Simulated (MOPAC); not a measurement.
## Cd₂SeO: one setting at a time in MOPAC

Simulated with MOPAC 23.2.5. This is a test of settings. The cell was built from a prototype and was relaxed with r2SCAN in plane waves (unnamed code). It may be hypothetical. All runs are without spin polarisation.

Space group P3m1 (No. 156), trigonal; a = 3.933 Å, c = 6.549 Å in the conventional setting, 21.93 Å³ an atom. O has 4 Cd at 2.17–2.33 Å; Se has 4 Cd at 2.58–2.65 Å; Cd has 1 O at 2.17 Å and 3 Se at 2.58 Å; Cd has 3 O at 2.33 Å and 1 Se at 2.65 Å.

The base run uses PM7 on a cluster of 72 atoms.

```
PM7 1SCF GRADIENTS AUX(PRECISION=6) THREADS=1
crystal as a cluster of 3x3x2 conventional cells

O 1.966313 1 1.135251 1 0.034826 1
Se -0.000000 1 2.270503 1 3.193896 1
Cd 1.966313 1 1.135251 1 4.409605 1
Cd -0.000000 1 2.270503 1 0.548270 1
O 1.966313 1 1.135251 1 6.584104 1
Se -0.000000 1 2.270503 1 9.743174 1
Cd 1.966313 1 1.135251 1 10.958882 1
Cd -0.000000 1 2.270503 1 7.097547 1
O -0.000000 1 4.541005 1 0.034826 1
Se -1.966313 1 5.676257 1 3.193896 1
Cd -0.000000 1 4.541005 1 4.409605 1
Cd -1.966313 1 5.676257 1 0.548270 1
O -0.000000 1 4.541005 1 6.584104 1
Se -1.966313 1 5.676257 1 9.743174 1
Cd -0.000000 1 4.541005 1 10.958882 1
Cd -1.966313 1 5.676257 1 7.097547 1
O -1.966313 1 7.946760 1 0.034826 1
Se -3.932626 1 9.082011 1 3.193896 1
Cd -1.966313 1 7.946760 1 4.409605 1
Cd -3.932626 1 9.082011 1 0.548270 1
O -1.966313 1 7.946760 1 6.584104 1
Se -3.932626 1 9.082011 1 9.743174 1
[... 36 lines left out ...]
Cd 7.865252 1 4.541005 1 4.409605 1
Cd 5.898939 1 5.676257 1 0.548270 1
O 7.865252 1 4.541005 1 6.584104 1
Se 5.898939 1 5.676257 1 9.743174 1
Cd 7.865252 1 4.541005 1 10.958882 1
Cd 5.898939 1 5.676257 1 7.097547 1
O 5.898939 1 7.946760 1 0.034826 1
Se 3.932626 1 9.082011 1 3.193896 1
Cd 5.898939 1 7.946760 1 4.409605 1
Cd 3.932626 1 9.082011 1 0.548270 1
O 5.898939 1 7.946760 1 6.584104 1
Se 3.932626 1 9.082011 1 9.743174 1
Cd 5.898939 1 7.946760 1 10.958882 1
Cd 3.932626 1 9.082011 1 7.097547 1
Tv 11.797878 1 0.000000 1 0.000000 1
Tv -5.898939 1 10.217262 1 0.000000 1
Tv 0.000000 1 0.000000 1 13.098555 1
```

Command: `mopac run.mop`. It took 3.3 s on 1 thread of Arm Neoverse V1 (shared host), peak memory 0.025 GiB.

It converged with a gap of 4.72 eV. MOPAC's gap is a Hartree-Fock orbital gap, usually far wider than a measured one, and its energy is the heat of formation.

Each further run moved one setting: CUTOFP (reach of the lattice sums in Å); method (Hamiltonian); CHARGE (charge of the cell); cluster (size of the cluster in conventional cells). Changes are from the base run, which isn't itself converged in every setting; energies of another Hamiltonian, functional, basis or charge aren't compared.

| setting | how it ended | gap change (eV) | energy change (meV/atom) | time (s) |
| --- | --- | --- | --- | --- |
| CUTOFP = 40 | converged | 0.02 | -2.4 | 3.9 |
| CUTOFP = 10 | converged | 0.10 | -23.2 | 1.9 |
| method = AM1 | refused | – | – | 0.05 |
| method = MNDO | refused | – | – | 0.05 |
| CHARGE = 2 (poor on purpose) | refused | – | – | 0.05 |
| cluster = 1x1x1 (poor on purpose) | refused | – | – | 0.05 |

With method = AM1 nothing was computed: the Hamiltonian has no parameters for an element here. With method = MNDO nothing was computed: the Hamiltonian has no parameters for an element here. With CHARGE = 2 nothing was computed: the program refuses a charged unit cell. With cluster = 1x1x1 nothing was computed: the program stopped at its input check.

The end of the log, shortened, for method = AM1:

```
    NO.       ATOM           X           Y           Z
  O: (AM1): M.J.S. DEWAR ET AL, J. AM. CHEM. SOC. 107 3902-3909 (1985)
 DATA ARE NOT AVAILABLE FOR ELEMENT NO. 48
          SOME ELEMENTS HAVE BEEN SPECIFIED FOR WHICH
          NO PARAMETERS ARE AVAILABLE.  CALCULATION STOPPED.
          Parameters for some elements are missing
           Empirical Formula: O18 Se18 Cd36  =    72 atoms
 *     Error and normal termination messages reported in this calculation     *
 * Parameters for some elements are missing                                   *
 * JOB ENDED NORMALLY                                                         *
 TOTAL JOB TIME:             0.01 SECONDS
 == MOPAC DONE ==
```

Spin-orbit coupling is left out.
